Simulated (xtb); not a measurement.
# CBr3Cl (tribromochloromethane) at GFN1-xTB, part 2 of 2

xtb 6.7.1. Earlier steps stand in the parts before.

### Step 3. The triplet, same level

File geom.xyz:

```xyz
5
CBr3Cl
Cl     0.50294000    -0.96252000     1.42513000
C      0.01127000    -0.02152000     0.03189000
Br    -1.50286000     1.09101000     0.49954000
Br    -0.48960000    -1.21014000    -1.41217000
Br     1.47825000     1.10317000    -0.54438000
```

On the command line:

```console
$ xtb geom.xyz -u 2 --gfn 1 --grad > out.txt 2> xtb.err
```

Standard output:

```text
* xtb version 6.7.1
   ID    Z sym.   atoms
    1   17 Cl     1
    2    6 C      2
    3   35 Br     3-5

           -------------------------------------------------
          |                Calculation Setup                |
           -------------------------------------------------

          program call               : xtb geom.xyz -u 2 --gfn 1 --grad
          coordinate file            : geom.xyz
          omp threads                :                     1

           -------------------------------------------------
          |                 G F N 1 - x T B                 |
           -------------------------------------------------

      * Hamiltonian:
        H0-scaling (s, p, d)           1.850000    2.250000    2.000000
        zeta-weighting                 0.000000
      * Dispersion:
        s8                             2.400000
        a1                             0.630000
        a2                             5.000000
        s9                             0.000000
      * Repulsion:
        kExp                           1.500000
        rExp                           1.000000
      * Coulomb:
        alpha                          2.000000
        third order                    atomic
        anisotropic                    false
      * Halogen bond correction:
        rad-scale                      1.300000
        damping                        0.440000

          ...................................................
          :                      SETUP                      :
          :.................................................:
          :  # basis functions                  44          :
          :  # atomic orbitals                  40          :
          :  # shells                           14          :
          :  # electrons                        32          :
          :  # halogen bonds                     0          :
          :  max. iterations                   250          :
          :  Hamiltonian                  GFN1-xTB          :
          :  restarted?                      false          :
          :  GBSA solvation                  false          :
          :  PC potential                    false          :
          :  electronic temp.          300.0000000     K    :
          :  accuracy                    1.0000000          :
          :  -> integral cutoff          0.2500000E+02      :
          :  -> integral neglect         0.1000000E-07      :
          :  -> SCF convergence          0.1000000E-05 Eh   :
          :  -> wf. convergence          0.2000000E-04 e    :
          :  Broyden damping             0.4000000          :
          :  net charge                          0          :
          :  unpaired electrons                  2          :
          ...................................................

 iter      E             dE          RMSdq      gap      omega  full diag
   1    -17.7169601 -0.177170E+02  0.438E+00    1.16       0.0  T
   2    -17.7495391 -0.325790E-01  0.517E+00    1.10       1.0  T
   3    -17.8509354 -0.101396E+00  0.259E+00    1.11       1.0  T
   4    -17.8463782  0.455719E-02  0.166E+00    1.08       1.0  T
   5    -17.6299717  0.216406E+00  0.420E+00    0.98       1.0  T
   6    -17.8335758 -0.203604E+00  0.212E+00    1.09       1.0  T
   7    -17.8482233 -0.146474E-01  0.112E+00    1.09       1.0  T
   8    -17.8534296 -0.520638E-02  0.867E-01    1.10       1.0  T
   9    -17.8583901 -0.496042E-02  0.381E-01    1.11       1.0  T
  10    -17.8586635 -0.273448E-03  0.269E-01    1.11       1.0  T
  11    -17.8588878 -0.224297E-03  0.121E-01    1.11       1.0  T
  12    -17.8589525 -0.646890E-04  0.261E-02    1.11       1.7  T
  13    -17.8589547 -0.224547E-05  0.167E-02    1.11       2.7  T
  14    -17.8589566 -0.189317E-05  0.487E-03    1.11       9.2  T
  15    -17.8589569 -0.236136E-06  0.228E-03    1.11      19.6  T
  16    -17.8589569 -0.258237E-07  0.121E-03    1.11      36.8  T
  17    -17.8589569 -0.108626E-07  0.113E-04    1.11     397.5  T
  18    -17.8589569 -0.327702E-10  0.383E-05    1.11    1167.5  T

   *** convergence criteria satisfied after 18 iterations ***

         #    Occupation            Energy/Eh            Energy/eV
      -------------------------------------------------------------
         1        2.0000           -0.9268764             -25.2216
       ...           ...                  ...                  ...
        11        2.0000           -0.4611349             -12.5481
        12        1.9994           -0.4576768             -12.4540
        13        1.9994           -0.4576735             -12.4539
        14        1.8340           -0.4521946             -12.3048
        15        1.8340           -0.4521941             -12.3048
        16        1.3333           -0.4500020             -12.2452
        17        1.0000           -0.2955311              -8.0418 (HOMO)
        18                         -0.2547777              -6.9329 (LUMO)
        19                         -0.2547759              -6.9328
        20                         -0.2079011              -5.6573
        21                         -0.1345262              -3.6606
        22                         -0.1314134              -3.5759
       ...                                ...                  ...
        40                          0.3137747               8.5382
      -------------------------------------------------------------
                  HL-Gap            0.0407533 Eh            1.1090 eV
             Fermi-level           -0.3630657 Eh           -9.8795 eV

 transition dipole moment (au) for excitation:          16          17
     X       Y       Z
   0.0000  -0.0000  -0.0000  total (au/Debye):    0.000   0.000
 dE (eV)             :    4.203
 oscillator strength :  0.68230E-10

 SCC (total)                   0 d,  0 h,  0 min,  0.013 sec
 SCC setup                      ...        0 min,  0.000 sec (  0.503%)
 Dispersion                     ...        0 min,  0.000 sec (  0.231%)
 classical contributions        ...        0 min,  0.000 sec (  0.092%)
 integral evaluation            ...        0 min,  0.002 sec ( 16.039%)
 iterations                     ...        0 min,  0.004 sec ( 29.904%)
 molecular gradient             ...        0 min,  0.003 sec ( 25.637%)
 printout                       ...        0 min,  0.004 sec ( 27.539%)

         :::::::::::::::::::::::::::::::::::::::::::::::::::::
         ::                     SUMMARY                     ::
         :::::::::::::::::::::::::::::::::::::::::::::::::::::
         :: total energy             -17.829524850501 Eh    ::
         :: gradient norm              0.084369876207 Eh/a0 ::
         :: HOMO-LUMO gap              1.108954637591 eV    ::
         ::.................................................::
         :: SCC energy               -17.858956896222 Eh    ::
         :: -> electrostatic           0.006471318797 Eh    ::
         :: repulsion energy           0.032650314999 Eh    ::
         :: dispersion energy         -0.003218269278 Eh    ::
         :: halogen bond corr.         0.000000000000 Eh    ::
         :: add. restraining           0.000000000000 Eh    ::
         :: total charge              -0.000000000376 e     ::
         :::::::::::::::::::::::::::::::::::::::::::::::::::::

           -------------------------------------------------
          |                Property Printout                |
           -------------------------------------------------

    * Orbital Energies and Occupations

         #    Occupation            Energy/Eh            Energy/eV
      -------------------------------------------------------------
         1        2.0000           -0.9268764             -25.2216
       ...           ...                  ...                  ...
         5        2.0000           -0.6318596             -17.1938
         6        2.0000           -0.5559403             -15.1279
         7        2.0000           -0.5529607             -15.0468
         8        2.0000           -0.5529604             -15.0468
         9        2.0000           -0.4823534             -13.1255
        10        2.0000           -0.4823525             -13.1255
        11        2.0000           -0.4611349             -12.5481
        12        1.9994           -0.4576768             -12.4540
        13        1.9994           -0.4576735             -12.4539
        14        1.8340           -0.4521946             -12.3048
        15        1.8340           -0.4521941             -12.3048
        16        1.3333           -0.4500020             -12.2452
        17        1.0000           -0.2955311              -8.0418 (HOMO)
        18                         -0.2547777              -6.9329 (LUMO)
        19                         -0.2547759              -6.9328
        20                         -0.2079011              -5.6573
        21                         -0.1345262              -3.6606
        22                         -0.1314134              -3.5759
        23                         -0.1314114              -3.5759
        24                         -0.1226369              -3.3371
        25                         -0.1226352              -3.3371
        26                         -0.1043811              -2.8404
        27                         -0.1007419              -2.7413
        28                         -0.1007415              -2.7413
       ...                                ...                  ...
        40                          0.3137747               8.5382
      -------------------------------------------------------------
                  HL-Gap            0.0407533 Eh            1.1090 eV
             Fermi-level           -0.3630657 Eh           -9.8795 eV

  Mulliken/CM5 charges         n(s)   n(p)   n(d)
     1Cl   -0.09461 -0.09926   1.951  5.142  0.002
     2C     0.21089  0.17236   1.351  2.438  0.000
     3Br   -0.03876 -0.02437   1.959  4.958  0.121
     4Br   -0.03876 -0.02437   1.959  4.958  0.121
     5Br   -0.03876 -0.02437   1.959  4.958  0.121

Wiberg/Mayer (AO) data.
largest (>0.10) Wiberg bond orders for each atom

 ---------------------------------------------------------------------------
     #   Z sym  total        # sym  WBO       # sym  WBO       # sym  WBO
 ---------------------------------------------------------------------------
     1  17 Cl   1.141 --     2 C    0.973
     2   6 C    3.674 --     1 Cl   0.973     4 Br   0.900     3 Br   0.900
                             5 Br   0.900
     3  35 Br   1.373 --     2 C    0.900     5 Br   0.208     4 Br   0.208
     4  35 Br   1.373 --     2 C    0.900     3 Br   0.208     5 Br   0.208
     5  35 Br   1.372 --     2 C    0.900     3 Br   0.208     4 Br   0.208
 ---------------------------------------------------------------------------

Topologies differ in total number of bonds
Writing topology from bond orders to xtbtopo.mol

 dipole moment from electron density (au)
     X       Y       Z
   0.0528  -0.1010   0.1496  total (Debye):    0.478

           -------------------------------------------------
          | TOTAL ENERGY              -17.829524850501 Eh   |
          | GRADIENT NORM               0.084369876207 Eh/α |
          | HOMO-LUMO GAP               1.108954637591 eV   |
           -------------------------------------------------

------------------------------------------------------------------------
------------------------------------------------------------------------
 total:
 * wall-time:     0 d,  0 h,  0 min,  0.019 sec
 *  cpu-time:     0 d,  0 h,  0 min,  0.019 sec
 * ratio c/w:     1.000 speedup
 SCF:
 * wall-time:     0 d,  0 h,  0 min,  0.013 sec
 *  cpu-time:     0 d,  0 h,  0 min,  0.013 sec
 * ratio c/w:     1.000 speedup
```

Standard error:

```text
normal termination of xtb
```

Run time: 0.037 s. Hardware: 1 thread of Intel Xeon Platinum 8488C (Sapphire Rapids), shared host.

### Step 4. What came out

This closing draws on all 2 parts.

At GFN1-xTB:

| quantity | value |
| --- | --- |
| singlet: total energy | -17.98059 Eh |
| singlet: dipole moment | 0.24 D |
| singlet: HOMO energy | -12.16 eV |
| singlet: LUMO energy | -8.11 eV |
| singlet: HOMO–LUMO gap | 4.05 eV |
| singlet: dispersion energy | -8.45 kJ/mol |
| singlet: largest force on an atom | 0.347 eV/Å |
| triplet: total energy | -17.82952 Eh |
| triplet: dipole moment | 0.48 D |
| triplet: HOMO energy (partly filled) | -8.04 eV |
| triplet: LUMO energy | -6.93 eV |
| triplet: dispersion energy | -8.45 kJ/mol |
| triplet: largest force on an atom | 2.295 eV/Å |
| vertical energy of the triplet above the singlet | 4.111 eV |

What this shows: The method runs without spin polarisation, so open shells lack the exchange term that lowers high spin: such gaps come out too high and can have the wrong sign. The largest force (singlet) is 0.35 eV/Å: the shape isn't a stationary point for this species at this level. At this shape the triplet lies 4.11 eV (95 kcal/mol) above the singlet. Mulliken charges (singlet) run from -0.09 on Cl1 to +0.26 on C2. Mulliken charges (triplet) run from -0.09 on Cl1 to +0.21 on C2.
